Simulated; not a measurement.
# YSe (rocksalt): exact exchange against the cheap answer (a further series), part 2 of 3

Aim: see how the gap and pressure of YSe (rocksalt) move with the amount and range of exact exchange, and what each run costs.

DFT at several levels, plane waves, PAW. Earlier steps stand in the parts before.

### 3 CAM-B3LYP

Input file input.yaml:

```yaml
crystal:
  lattice:
    - [0.0, 2.8750011342, 2.8750011342]
    - [2.8750011342, 0.0, 2.8750011342]
    - [2.8750011342, 2.8750011342, 0.0]
  atoms:
    - { symbol: "Y", position: [0.5, 0.5, 0.5] }
    - { symbol: Se, position: [0.0, 0.0, 0.0] }
basis:
  ecutwfc: 420
  ecutrho_ratio: 4
kpoints:
  mp_grid: { grid: [6, 6, 6] }
hamiltonian:
  xc: cam_b3lyp
scf:
  occupations: { method: gaussian, width: 0.05 }
  n_extra_bands: 9
output:
  forces: true
  stress: true
  eigenvalues: true
  populations: true
  dos: { projected: true, de: 0.02 }
```

The run is started by

```sh
$ dft run input.yaml --threads 4 --pin off --max-ram 8192MiB --backend cpu --events-out ev --progress --plain --runs-dir out
```

What it wrote:

```text
Warning: output.stress: scf.convergence.dr2_threshold = 1e-7 eV (the SCF's general default) is looser than the 2e-10 eV advised for a printed stress (1e-10 eV for each atom of the cell: 2). What an SCF threshold leaves in a stress goes as its square root, and in the free energy as the threshold itself, and one threshold admits the most on a small cell: of the crystals measured, under no hybrid functional and no lock of the moments, on runs that ended without the residual-converged pass, on stresses that held no estimate of that error, the worst erred by over 100 MPa in a component at 1e-7 eV an atom and by under 5 at 1e-10. Set scf.convergence.dr2_threshold to 2e-10 eV or tighter. The threshold is an SCF's pass mark: one that does not reach it within its budget of iterations ends unconverged, or closes short of it on a stop that the run arms, and scf.convergence.dr2_threshold's page says what that costs each kind of run
Warning: output.stress: scf.exx.energy_threshold = 1e-6 eV is looser than the 2e-8 eV advised for a stress under a hybrid functional (1e-8 eV for each atom of the cell: 2). Every SCF of the exchange loop can meet its threshold on dr2 while the loop round them stops early: no threshold on dr2 bounds what that leaves in the stress. Set scf.exx.energy_threshold to 2e-8 eV or tighter. The threshold is the loop's pass mark: a loop that does not reach it within its budget of cycles ends unconverged, and scf.exx.energy_threshold's page has the law
Warning: RAYON_NUM_THREADS=4 ignored (pool sized by the plan → 4); use --threads N
scf.n_extra_bands = 9 over 14 filled bands (N_el = 27.0): the run solves 23 bands
Engine: dft, aarch64-unknown-linux-gnu
Pseudopotentials: kind: paw
Pseudopotential: Y, paw, valence charge 11, recommended cutoff 420 eV (normal), Y.paw
Pseudopotential: Se, paw, valence charge 16, recommended cutoff 420 eV (normal), Se.paw
Functional definition: CAM-B3LYP
  parameter alpha = 0.19
  parameter beta = 0.46
  parameter omega = 0.33/bohr
  parameter ac = 0.81
  exchange = (1 - alpha - beta)*b88_x + beta*b88_x_sr(omega) + alpha*exact_x + beta*exact_x_lr(omega)
  correlation = (1 - ac)*vwn5_c + ac*lyp_c
Crystal: 2 atoms, lattice volume = 47.527 Å³
Basis set: ecut = 420 eV, 941 PW (Γ), exchange–correlation on 60×60×60 points (8 copies of the dense FFT grid, shifted against one another)
Bands: 23, of which v1, the nominal top of the filled ones, is band 14 counted from 1 (13 counted from 0)
Symmetry: 48 space group operations
Space group: Fm-3m (ITA 225), of the structure as read, at distance tolerance 3.6e-5 Å
k-points: 16 of 216
Non-local potential: Y, projectors of the file, l = 0: 3, l = 1: 2, l = 2: 2, l = 3: 1
Non-local potential: Se, projectors of the file, l = 0: 2, l = 1: 2, l = 2: 3, l = 3: 1
PAW form: soft (Blöchl's): semilocal exchange-correlation on the pseudo side does not see the compensation charge
PAW frozen core: Y, regenerated for the run's functional, and the local potential with it (the file was generated under x = pbe(κ = 0.804, μ = 0.2195149727645171), c = pbe(β = 0.06672455060314922))
PAW frozen core: Se, regenerated for the run's functional, and the local potential with it (the file was generated under x = pbe(κ = 0.804, μ = 0.2195149727645171), c = pbe(β = 0.06672455060314922))
PAW one-centre angular grid: Y, 590 points (default); XC on 64 Gauss nodes
PAW one-centre angular grid: Se, 590 points (default); XC on 64 Gauss nodes
Initial density: superposition of atomic densities (neutral atoms: chi_scale 0, normalization atom), corrected by the library's trained network
Initial wavefunctions: pseudopotential atomic-orbital guess
Functional: x = b88, c = 0.19 vwn5 + 0.81 lyp, warm-up for x = b88 + 0.19 (exact − b88) at short range (ω = 0.6236096211265042 Å⁻¹) + 0.65 (exact − b88) at long range (ω = 0.6236096211265042 Å⁻¹), c = 0.19 vwn5 + 0.81 lyp
SCF iter   1: F=—  HF=-9360.875656 eV  |F-HF|=—  |Δ(HF+E_count)|=         —  Δρ=8.75e-3  dr2=4.94e-2  ethr=1.77e-3  ⟨swp⟩=7.3  Hψ=1554  notcnv=0
preconditioner: auto → none  [insulator: Δε(μ)=0.211 eV  Ē_g=11.847 eV  σ=0.050 eV  W_gap=0.75  n_scr=14 (ndim 8)  ℏωp=16.2 eV  f_vac=0.000  D(μ)=0.67/eV (n_scr^D=0)]
iter 2 solved again at ethr=9.62e-6 eV; its pass at ethr=1.83e-4 eV (dr2=2.60e-3 eV) is discarded
SCF iter   2: F=—  HF=-9360.860680 eV  |F-HF|=—  |Δ(HF+E_count)|=   1.50e-2  Δρ=1.79e-3  dr2=2.60e-3  ethr=9.62e-6  ⟨swp⟩=2.1  Hψ=1476  notcnv=0  defer=1
SCF iter   3: F=—  HF=-9360.859855 eV  |F-HF|=—  |Δ(HF+E_count)|=   8.25e-4  Δρ=8.20e-4  dr2=3.90e-4  ethr=9.62e-6  ⟨swp⟩=2.5  Hψ=630  notcnv=0
SCF iter   4: F=—  HF=-9360.859944 eV  |F-HF|=—  |Δ(HF+E_count)|=   8.90e-5  Δρ=2.40e-4  dr2=2.05e-5  ethr=1.44e-6  ⟨swp⟩=3.0  Hψ=675  notcnv=0
SCF iter   5: F=—  HF=-9360.859963 eV  |F-HF|=—  |Δ(HF+E_count)|=   1.84e-5  Δρ=3.08e-5  dr2=2.42e-7  ethr=7.58e-8  ⟨swp⟩=4.0  Hψ=818  notcnv=0
SCF iter   6: F=—  HF=-9360.859962 eV  |F-HF|=—  |Δ(HF+E_count)|=   1.31e-7  Δρ=5.02e-6  dr2=7.04e-9  ethr=8.96e-10  ⟨swp⟩=3.6  Hψ=812  notcnv=0
SCF iter   7: F=—  HF=-9360.859962 eV  |F-HF|=—  |Δ(HF+E_count)|=  4.04e-10  Δρ=9.91e-7  dr2=4.05e-10  ethr=2.61e-11  ⟨swp⟩=4.0  Hψ=808  notcnv=0
SCF iter   8: F=-9360.859962 eV  HF=-9360.859962 eV  |F-HF|=4.00e-11  |Δ(HF+E_count)|=  6.75e-10  Δρ=2.38e-7  dr2=2.30e-11  ethr=1.50e-12  ⟨swp⟩=3.1  Hψ=745  notcnv=0
SCF 1 converged in 8 iterations: F = -9360.859962 eV  dr2 = 2.30e-11
Initial density: handed on by an earlier stage of this run
Initial wavefunctions: those handed on with the density
Functional: x = b88 + 0.19 (exact − b88) at short range (ω = 0.6236096211265042 Å⁻¹) + 0.65 (exact − b88) at long range (ω = 0.6236096211265042 Å⁻¹), c = 0.19 vwn5 + 0.81 lyp
Exchange kernel: α = 0.1900 at short range, 0.6500 at long range (ω = 0.6236 Å⁻¹), several ranges, Wigner–Seitz truncation, v(0) = 10590.1429 eV·Å³, q-mesh 6×6×6, nearest image of the exchange supercell L = 24.40 Å, pair-density grid 24×24×24, without the augmentation charges, whose exchange is taken in its separable form by FFT convolution over the k-point mesh (the finest that the files' search goes to), smooth part of the exact exchange by density-matrix convolution
Frozen-core exchange: fock
iter 1 solved again at ethr=1.47e-4 eV; its pass at ethr=1.00e-1 eV (dr2=3.97e-2 eV) is discarded
[... 1 line left out ...]
preconditioner: auto → none  [insulator: Δε(μ)=1.025 eV  Ē_g=13.894 eV  σ=0.050 eV  W_gap=0.75  n_scr=14 (ndim 8)  ℏωp=14.3 eV  f_vac=0.000  D(μ)=0.67/eV (n_scr^D=0)]
[... 5 lines left out ...]
SCF 2 converged in 6 iterations: F = -9349.511479 eV  dr2 = 6.34e-9
hybrid outer 1: dexx = +1.916e-2 eV, tail = 1.15e-2 eV
Exchange kernel: α = 0.1900 at short range, 0.6500 at long range (ω = 0.6236 Å⁻¹), several ranges, Wigner–Seitz truncation, v(0) = 10590.1429 eV·Å³, q-mesh 6×6×6, nearest image of the exchange supercell L = 24.40 Å, pair-density grid 24×24×24, without the augmentation charges, whose exchange is taken in its separable form by FFT convolution over the k-point mesh (the finest that the files' search goes to), smooth part of the exact exchange by density-matrix convolution
Frozen-core exchange: fock
[... 1 line left out ...]
preconditioner: auto → none  [insulator: Δε(μ)=1.025 eV  Ē_g=13.819 eV  σ=0.050 eV  W_gap=0.75  n_scr=14 (ndim 8)  ℏωp=14.3 eV  f_vac=0.000  D(μ)=0.67/eV (n_scr^D=0)]
[... 2 lines left out ...]
SCF iter   4: F=—  HF=-9349.534521 eV  |F-HF|=—  |Δ(HF+E_count)|=   3.89e-7  Δρ=2.01e-5  dr2=2.51e-4  ethr=7.35e-10  ⟨swp⟩=3.2  Hψ=923  notcnv=0
SCF iter   5: F=-9349.535548 eV  HF=-9349.535577 eV  |F-HF|=2.88e-5  |Δ(HF+E_count)|=   1.06e-3  Δρ=2.28e-4  dr2=5.71e-5  ethr=2.29e-10  ⟨swp⟩=5.2  Hψ=1377  notcnv=0
SCF 3 stopped early in 5 iterations: F = -9349.535548 eV  dr2 = 5.71e-5
hybrid outer 2: dexx = +1.309e-3 eV, tail = 4.54e-4 eV, Δε = 8.55e-2 eV (about 1.06e-2 eV left of the loop's levels)
Exchange kernel: α = 0.1900 at short range, 0.6500 at long range (ω = 0.6236 Å⁻¹), several ranges, Wigner–Seitz truncation, v(0) = 10590.1429 eV·Å³, q-mesh 6×6×6, nearest image of the exchange supercell L = 24.40 Å, pair-density grid 24×24×24, without the augmentation charges, whose exchange is taken in its separable form by FFT convolution over the k-point mesh (the finest that the files' search goes to), smooth part of the exact exchange by density-matrix convolution
Frozen-core exchange: fock
SCF iter   1: F=—  HF=-9349.535155 eV  |F-HF|=—  |Δ(HF+E_count)|=         —  Δρ=8.12e-5  dr2=3.24e-5  ethr=2.19e-6  ⟨swp⟩=2.6  Hψ=746  notcnv=0
preconditioner: auto → none  [insulator: Δε(μ)=1.023 eV  Ē_g=13.807 eV  σ=0.050 eV  W_gap=0.75  n_scr=14 (ndim 8)  ℏωp=14.3 eV  f_vac=0.000  D(μ)=0.67/eV (n_scr^D=0)]
SCF iter   2: F=—  HF=-9349.535153 eV  |F-HF|=—  |Δ(HF+E_count)|=   2.53e-6  Δρ=1.50e-5  dr2=2.66e-5  ethr=2.25e-8  ⟨swp⟩=3.1  Hψ=662  notcnv=0
SCF iter   3: F=—  HF=-9349.535603 eV  |F-HF|=—  |Δ(HF+E_count)|=   4.50e-4  Δρ=2.80e-5  dr2=7.71e-7  ethr=1.88e-10  ⟨swp⟩=4.5  Hψ=1231  notcnv=0  defer=1
SCF iter   4: F=—  HF=-9349.535602 eV  |F-HF|=—  |Δ(HF+E_count)|=   2.71e-7  Δρ=3.15e-6  dr2=2.24e-7  ethr=1.88e-10  ⟨swp⟩=3.9  Hψ=861  notcnv=0
SCF iter   5: F=—  HF=-9349.535602 eV  |F-HF|=—  |Δ(HF+E_count)|=  5.93e-10  Δρ=3.80e-7  dr2=2.22e-7  ethr=5.06e-12  ⟨swp⟩=3.1  Hψ=790  notcnv=0
SCF iter   6: F=—  HF=-9349.535602 eV  |F-HF|=—  |Δ(HF+E_count)|=  3.04e-10  Δρ=1.19e-7  dr2=2.22e-7  ethr=1.00e-12  ⟨swp⟩=3.0  Hψ=724  notcnv=0
SCF iter   7: F=—  HF=-9349.535604 eV  |F-HF|=—  |Δ(HF+E_count)|=   1.55e-6  Δρ=4.26e-6  dr2=1.52e-8  ethr=1.00e-12  ⟨swp⟩=5.0  Hψ=1114  notcnv=0
SCF iter   8: F=-9349.535604 eV  HF=-9349.535604 eV  |F-HF|=1.00e-10  |Δ(HF+E_count)|=   3.84e-9  Δρ=6.61e-7  dr2=6.87e-9  ethr=1.00e-12  ⟨swp⟩=4.0  Hψ=934  notcnv=0
SCF 4 converged in 8 iterations: F = -9349.535604 eV  dr2 = 6.87e-9
  Residual-converged pass: ⟨swp⟩=1.4  Hψ=378  notcnv=0  max |occ|·‖R‖ = 2.4e-6 eV (tolerance 2.4e-6 eV)  dr2=6.87e-9  dr2_onsite=2.01e-11  max |Δocc| = 1.2e-183
hybrid outer 3: dexx = +2.786e-6 eV, tail = 2.63e-8 eV, Δε = 1.29e-2 eV (about 4.72e-4 eV left of the loop's levels)
hybrid SCF converged: 3 outer / 19 inner (+8 warm-up), last move |dexx| = 2.79e-6 eV, tail = 2.63e-8 eV
Stability not checked: this state was not tested for a lower state beside it, because the functional holds exact exchange (a hybrid, or Hartree-Fock), whose exchange loop this test does not read (fock_operator; see scf.lower_state_search)
Free energy (F): -9349.535604 eV
Frozen-core exchange: fock
Harris-Foulkes:  -9349.535604 eV  (|F-HF|=1.00e-10)
Internal energy: -9349.534772 eV  (E = F + TS)
E sigma→0 (E₀):  -9349.535188 eV
Entropy (-TS):   -0.000832 eV (-0.416 meV/atom)
Fermi energy:    13.500959 eV
--- Per-component energies (eV) ---
  E_band       = -542.912270
  E_kinetic    = 427.528276
  E_local      = -2900.721585  (includes V_loc(G=0)·N_el)
  E_nonlocal   = -550.307981
  E_hartree    = 1362.965310
  E_xc         = -186.379580
  E_vxc        = -206.182800  (∫ρ·V_xc dr)
  E_exx        = -137.121832  (= α·E_x^exact, valence–valence)
  E_paw        = -4720.246105  (= ΣΔE_a)
  E_vpaw       = 235.085204  (= ΣTr[D̂ρ^β])
  E_aug_tail   = -0.000586  (compensation charges beyond the density's cutoff)
  E_ewald      = -2644.624043
  E_core_change = -0.626645  (= ΣΔE_core)
  E_smearing   = -0.000832  (= −TS)
  E_closure    = 0.000000  (closes the sum)
  Σ components = -9349.535604   (vs F -9349.535604, Δ=0.00e0)
--- Forces (eV/Å), atoms counted from 1 ---
  atom   1  Y      0.00000000    -0.00000000     0.00000000
  atom   2  Se    -0.00000000     0.00000000     0.00000000
  max |Σ_I F_I| component: 2.11e-29 eV/Å
--- Stress (GPa, compression-positive) ---
        0.567332       0.000000       0.000000
        0.000000       0.567332       0.000000
        0.000000      -0.000000       0.567332
  P = ⅓ Tr σ = 0.5673 GPa (5.673 kbar)
--- Band table (eV; the first three rows and the last of 16) ---
  k-point 0: bands = ["-41.5898", "-41.5898", "-41.5812", "-41.5812", "-41.5812", "-36.2894", "-14.8532", "-14.8532", "-14.8532", "-6.1193", "7.9885", "7.9885", "7.9885", "13.0133", "13.0133", "13.0133", "15.3800", "15.3800", "15.5152", "21.1505", "27.7031", "27.7031", "27.7031"]
  k-point 1: bands = ["-41.5897", "-41.5897", "-41.5811", "-41.5811", "-41.5811", "-36.2836", "-14.9522", "-14.8553", "-14.8553", "-5.8197", "6.3581", "7.2480", "7.2480", "13.4771", "14.5575", "14.5575", "16.6042", "16.6042", "17.1339", "22.3392", "25.2168", "25.8655", "25.8655"]
  k-point 2: bands = ["-41.5896", "-41.5896", "-41.5810", "-41.5810", "-41.5809", "-36.2742", "-15.1462", "-14.8646", "-14.8646", "-5.1754", "4.2091", "6.2081", "6.2081", "14.9629", "16.1268", "16.1268", "18.7248", "19.1167", "19.1167", "22.6872", "22.9086", "22.9086", "26.4173"]
  k-point 15: bands = ["-41.5899", "-41.5896", "-41.5810", "-41.5809", "-41.5808", "-36.2599", "-15.0963", "-15.0086", "-14.9699", "-5.1848", "5.1293", "5.7443", "5.8915", "12.1832", "16.9144", "17.1615", "18.1960", "18.3757", "20.1168", "22.6425", "24.0137", "24.8364", "26.7896"]
--- Löwdin populations: 2 sites ---
  site symbol       q [e]
     0      Y     10.5413
     1     Se     16.3819
  spilling = 0.002845 (of n_electrons = 27.000000)
```

It took 15 s on 4 threads of Arm Neoverse V2, shared host; peak memory 1.6 GiB.

Result: volume 23.764 Å³/atom, pressure 0.57 GPa, no gap.

States per cell in windows of 1 eV (zero at the Fermi level), total and by projection:

```tsv
from	to	total	Y 4d	Se 4p	Y 5s
-7	-6	0.91	0.13	0.76	0.00
-6	-5	0.04	0.00	0.03	0.00
-5	-4	0.00	0.00	0.00	0.00
-4	-3	0.03	0.03	0.00	0.00
-3	-2	0.17	0.15	0.01	0.00
-2	-1	0.28	0.24	0.03	0.00
-1	0	0.42	0.35	0.04	0.01
0	1	0.51	0.41	0.05	0.02
1	2	0.78	0.61	0.05	0.03
2	3	1.13	0.92	0.04	0.05
3	4	2.45	1.95	0.14	0.14
4	5	3.15	2.16	0.22	0.34
5	6	1.40	0.64	0.15	0.15
```

Below -7 eV the file holds 5.1 more states, down to its end at -10 eV.

The projection uses the shells of the potentials' files: it has no valence p orbitals on Y, so such weight is missing from the shares.

(Part 2 of 3 ends here.)
